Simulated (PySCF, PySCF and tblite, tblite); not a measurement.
**C₇H₁₁+: a path driven as rotation about a bond, and NMR exchange**

How fast is rotation about a bond in C₇H₁₁+ (`C=C[C+]1CC[C@@H]1C`), and when do the exchanging lines merge?

Programs: PySCF 2.14.0 with density-fitted response routines of our own, and tblite 0.8.0. All values are computed, except where a source is named. Atoms count from 0 throughout.

## (1) The molecule as given

18 atoms, charge 1, multiplicity 1; geometry from: force field or distance geometry start.

Bonds of the start (Å): C0–C1 1.35, C0–H7 1.09, C0–H8 1.08, C1–C2 1.40, C1–H9 1.10, C2–C3 1.46, C2–C5 1.47, C3–C4 1.54, C3–H10 1.10, C3–H11 1.08, C4–C5 1.53, C4–H12 1.10, C4–H13 1.09, C5–C6 1.52, C5–H14 1.09, C6–H15 1.10, C6–H16 1.10, C6–H17 1.09.

## (2) GFN2-xTB relaxation, start minimum

Job settings and geometry (Å):

```
{"job": {"xc": "GFN2-xTB", "basis": "xTB", "kind": "relax"}, "charge": 1, "multiplicity": 1}
C      2.823700     0.269300     0.151300
C      1.606600     0.222900     0.722200
C      0.430400    -0.118200     0.049200
C      0.135700    -0.566700    -1.309900
C     -1.270600    -0.957100    -0.811900
C     -0.952000    -0.276400     0.523700
C     -1.680800     1.027000     0.803600
H      3.700100     0.541400     0.735900
H      2.964800     0.055900    -0.900800
H      1.518000     0.444200     1.796500
H      0.741400    -1.419600    -1.641900
H      0.159000     0.219200    -2.049400
H     -2.093300    -0.511700    -1.386700
H     -1.435400    -2.036800    -0.747300
H     -1.021400    -0.957100     1.378500
H     -2.745700     0.829300     1.004400
H     -1.275400     1.519600     1.701300
H     -1.613800     1.721200    -0.030600
```

The run is started by

```sh
$ OMP_NUM_THREADS=1 python ens_run.py task.json out
```

This one command runs the whole study; its stages follow in the order run.

Output:

```text
step      E/eV     max force
  0    -546.42604    1.125
  1    -546.47333    0.467
  2    -546.48214    0.288
  3    -546.49032    0.215
  4    -546.49926    0.221
  5    -546.50182    0.104
  6    -546.50322    0.097
  7    -546.50413    0.083
  8    -546.50517    0.088
  9    -546.50591    0.061
 10    -546.50640    0.056
 11    -546.50675    0.049
 12    -546.50708    0.042
 13    -546.50739    0.047
 14    -546.50769    0.038
 15    -546.50801    0.042
 16    -546.50834    0.044
 17    -546.50863    0.038
 18    -546.50887    0.041
 19    -546.50909    0.041
 20    -546.50935    0.046
 21    -546.50969    0.056
 22    -546.51008    0.059
 23    -546.51044    0.050
 24    -546.51073    0.042
 25    -546.51100    0.040
 26    -546.51133    0.049
 27    -546.51177    0.068
 28    -546.51234    0.088
 29    -546.51299    0.085
 30    -546.51364    0.064
 31    -546.51431    0.069
 32    -546.51499    0.058
 33    -546.51563    0.063
 34    -546.51622    0.062
 35    -546.51680    0.051
 36    -546.51743    0.053
 37    -546.51820    0.069
 38    -546.51922    0.097
 39    -546.52048    0.097
 40    -546.52179    0.080
 41    -546.52296    0.073
 42    -546.52391    0.078
 43    -546.52396    0.126
 44    -546.52529    0.069
 45    -546.52585    0.060
 46    -546.52686    0.056
 47    -546.52723    0.055
 48    -546.52781    0.054
 49    -546.52825    0.041
 50    -546.52869    0.063
 51    -546.52917    0.067
 52    -546.52967    0.053
 53    -546.53002    0.046
 54    -546.53031    0.043
 55    -546.53058    0.045
 56    -546.53086    0.040
 57    -546.53111    0.035
 58    -546.53128    0.026
 59    -546.53139    0.023
 60    -546.53154    0.027
 61    -546.53173    0.029
 62    -546.53191    0.026
 63    -546.53205    0.022
 64    -546.53214    0.021
 65    -546.53222    0.019
 66    -546.53232    0.020
 67    -546.53242    0.019
 68    -546.53249    0.013
 69    -546.53252    0.014
 70    -546.53255    0.014
 71    -546.53259    0.013
 72    -546.53263    0.018
 73    -546.53267    0.021
 74    -546.53272    0.020
 75    -546.53278    0.018
 76    -546.53284    0.018
 77    -546.53290    0.018
 78    -546.53296    0.019
 79    -546.53303    0.018
 80    -546.53310    0.021
 81    -546.53320    0.027
 82    -546.53330    0.031
 83    -546.53339    0.027
 84    -546.53346    0.026
 85    -546.53351    0.022
 86    -546.53357    0.018
 87    -546.53365    0.027
 88    -546.53374    0.028
 89    -546.53380    0.017
 90    -546.53383    0.013
 91    -546.53385    0.010
 92    -546.53386    0.008
 93    -546.53388    0.007
 94    -546.53389    0.007
 95    -546.53390    0.008
 96    -546.53390    0.009
 97    -546.53391    0.007
 98    -546.53392    0.007
 99    -546.53393    0.007
100    -546.53393    0.005
101    -546.53394    0.004
102    -546.53394    0.004
103    -546.53394    0.004
104    -546.53395    0.004
105    -546.53395    0.004
106    -546.53395    0.003
107    -546.53395    0.003
108    -546.53395    0.004
109    -546.53396    0.004
110    -546.53396    0.004
111    -546.53396    0.004
112    -546.53396    0.003
113    -546.53397    0.003
```

Relaxing gained 0.108 eV and moved the atoms by 0.32 Å on average (rms).

## (3) Relaxed scan, rotation

Job settings and geometry (Å):

```
{"job": {"xc": "GFN2-xTB", "basis": "xTB", "coordinate": [["t", [0, 1, 2, 3], 0.25], ["t", [0, 1, 2, 5], 0.25], ["t", [9, 1, 2, 3], 0.25], ["t", [9, 1, 2, 5], 0.25]], "kind": "drive"}, "charge": 1, "multiplicity": 1}
C      2.791837     0.393618     0.102418
C      1.564803     0.386827     0.668909
C      0.443046    -0.189429     0.047558
C      0.205251    -0.823710    -1.254475
C     -1.302502    -0.829901    -0.951406
C     -0.965807    -0.280144     0.452977
C     -1.672761     0.962962     0.991565
H      3.639282     0.829653     0.607113
H      2.973964    -0.033483    -0.872242
H      1.416076     0.828957     1.646351
H      0.663598    -1.808316    -1.377440
H      0.529685    -0.235154    -2.116713
H     -1.870603    -0.128488    -1.556263
H     -1.790698    -1.799427    -0.980490
H     -1.073965    -1.062948     1.216516
H     -2.729650     0.746267     1.117148
H     -1.265394     1.260455     1.953653
H     -1.564921     1.788578     0.293164
```

Output:

```text
point  coordinate     E/eV
  0     14.100     -546.51646
  1     28.900     -546.46895
  2     43.600     -546.38519
  3     58.400     -546.27523
  4     73.700     -546.16377
  5     89.400     -546.11107
  6    105.200     -546.15816
  7    120.500     -546.26418
  8    135.200     -546.36629
  9    150.000     -546.44278
 10    164.700     -546.49059
 11    179.500     -546.50650
```

The highest point is number 5, 9.3 kcal/mol above the first.

## (4) Nudged elastic band, leg 1

The job, as its differences from that of step 3:

```diff
@@ -1,2 +1,2 @@
-{"job": {"xc": "GFN2-xTB", "basis": "xTB", "coordinate": [["t", [0, 1, 2, 3], 0.25], ["t", [0, 1, 2, 5], 0.25], ["t", [9, 1, 2, 3], 0.25], ["t", [9, 1, 2, 5], 0.25]], "kind": "drive"}, "charge": 1, "multiplicity": 1}
+{"job": {"xc": "GFN2-xTB", "basis": "xTB", "kind": "neb"}, "charge": 1, "multiplicity": 1}
 C      2.791837     0.393618     0.102418
```

Output:

```text
image   E - E0 / eV
  0       0.0000
  1       0.0656
  2       0.2653
  3       0.4213
  4       0.1556
  5       0.0311
  6       0.0165
```

The highest point is number 3, 9.7 kcal/mol above the first.

## (5) Saddle search, leg 1

Job settings and geometry (Å):

```
{"job": {"xc": "GFN2-xTB", "basis": "xTB", "kind": "saddle"}, "charge": 1, "multiplicity": 1}
C      2.404731     1.053250     0.342016
C      1.711001    -0.050790     0.568782
C      0.461951    -0.485411     0.044321
C      0.119927    -1.280792    -1.135311
C     -1.352244    -0.877731    -0.952469
C     -0.939522    -0.227791     0.392213
C     -1.397841     1.165391     0.804964
H      3.356289     1.222497     0.813311
H      2.063579     1.806682    -0.348219
H      2.124635    -0.817319     1.231018
H      0.330812    -2.350911    -1.074482
H      0.637419    -0.938024    -2.037771
H     -1.685458    -0.144246    -1.681125
H     -2.075356    -1.685341    -0.898261
H     -1.206160    -0.908543     1.213685
H     -2.475521     1.160300     0.943368
H     -0.929395     1.467606     1.737826
H     -1.148848     1.891173     0.036134
```

Output:

```text
step      E/eV     max force
  0    -546.11264   0.0449
  1    -546.11240   0.0989
  2    -546.11238   0.0232
  3    -546.11282   0.0297
  4    -546.11306   0.0349
  5    -546.11314   0.0174
  6    -546.11316   0.0000
lowest wavenumbers (cm-1): -268.8 64.4 117.3 180.2 201.7 277.5
```

Point group C1; 1 imaginary mode, 269i cm⁻¹, carried by H9, H8, C0, C1. Steps downhill from it reached both ends.

## (6) Shieldings, start: PBE0/pcSseg-1

Job settings and geometry (Å):

```
{"job": {"kind": "nmr", "xc": "PBE0", "basis": "pcSseg-1", "pop": false}, "charge": 1, "multiplicity": 1}
C      2.791837     0.393618     0.102418
C      1.564803     0.386827     0.668909
C      0.443046    -0.189429     0.047558
C      0.205251    -0.823710    -1.254475
C     -1.302502    -0.829901    -0.951406
C     -0.965807    -0.280144     0.452977
C     -1.672761     0.962962     0.991565
H      3.639282     0.829653     0.607113
H      2.973964    -0.033483    -0.872242
H      1.416076     0.828957     1.646351
H      0.663598    -1.808316    -1.377440
H      0.529685    -0.235154    -2.116713
H     -1.870603    -0.128488    -1.556263
H     -1.790698    -1.799427    -0.980490
H     -1.073965    -1.062948     1.216516
H     -2.729650     0.746267     1.117148
H     -1.265394     1.260455     1.953653
H     -1.564921     1.788578     0.293164
```

Output:

```text
coarse grid: 14424 points
cycle   1  E = -272.5788519628  dE =  1.148e+00  |g| = 3.601e-01  |ddm| = 3.791e+00
cycle   2  E = -272.5638248354  dE =  1.503e-02  |g| = 4.488e-01  |ddm| = 8.536e-01
cycle   3  E = -272.6119417281  dE = -4.812e-02  |g| = 6.894e-02  |ddm| = 4.242e-01
cycle   4  E = -272.6126682234  dE = -7.265e-04  |g| = 4.433e-02  |ddm| = 8.980e-02
cycle   5  E = -272.6131963394  dE = -5.281e-04  |g| = 9.131e-03  |ddm| = 4.238e-02
cycle   6  E = -272.6132173467  dE = -2.101e-05  |g| = 2.406e-03  |ddm| = 1.033e-02
cycle   7  E = -272.6132187767  dE = -1.430e-06  |g| = 3.959e-04  |ddm| = 2.856e-03
final grid: 137552 points
cycle   8  E = -272.6555359874  dE = -4.165e-05  |g| = 7.763e-03  |ddm| = 3.971e-02
cycle   9  E = -272.6555343168  dE =  1.671e-06  |g| = 8.293e-03  |ddm| = 1.451e-02
cycle  10  E = -272.6555518276  dE = -1.751e-05  |g| = 8.486e-04  |ddm| = 7.788e-03
cycle  11  E = -272.6555519945  dE = -1.668e-07  |g| = 3.061e-04  |ddm| = 1.009e-03
cycle  12  E = -272.6555520184  dE = -2.389e-08  |g| = 1.099e-04  |ddm| = 3.196e-04
cycle  13  E = -272.6555520214  dE = -3.056e-09  |g| = 2.247e-05  |ddm| = 1.120e-04
cycle  14  E = -272.6555520215  dE = -1.301e-10  |g| = 3.959e-06  |ddm| = 3.005e-05
converged SCF energy = -272.6555520215

GIAO shielding tensors (ppm)
atom      isotropic    diamagn.    paramagn.     s11        s22        s33       span
  0 C       -2.766     255.283    -258.049   -121.387    -59.284    172.373    293.760
  1 C       41.497     254.708    -213.212    -66.249     23.603    167.136    233.385
  2 C     -130.707     264.171    -394.878   -301.957   -233.449    143.284    445.241
  3 C      139.749     253.152    -113.403    114.182    143.575    161.491     47.309
  4 C      158.688     254.539     -95.851    136.624    163.083    176.358     39.734
  5 C      119.370     253.840    -134.470     96.442    113.266    148.403     51.960
  6 C      165.367     246.128     -80.762    144.604    164.229    187.267     42.663
  7 H       22.902      26.581      -3.678     18.859     23.482     26.366      7.507
  8 H       22.955      30.200      -7.245     17.426     23.600     27.840     10.414
  9 H       23.388      31.457      -8.070     20.203     22.133     27.827      7.624
 10 H       27.443      29.195      -1.752     22.901     26.658     32.770      9.869
 11 H       27.447      30.059      -2.611     23.049     26.649     32.644      9.595
 12 H       29.006      31.218      -2.212     26.220     27.553     33.243      7.022
 13 H       28.380      30.079      -1.699     25.275     26.310     33.555      8.281
 14 H       27.255      30.931      -3.676     22.986     27.748     31.030      8.043
 15 H       29.373      27.490       1.884     25.090     27.345     35.685     10.595
 16 H       29.698      29.171       0.527     25.116     27.488     36.491     11.375
 17 H       30.180      30.024       0.157     26.535     28.466     35.540      9.005
```

Wall time 16 s (1 thread of Intel Xeon 6975P-C, shared host); peak memory 0.87 GiB.

Key values: HOMO -13.69 eV, LUMO -8.71 eV.

[end of part 1 of 2]
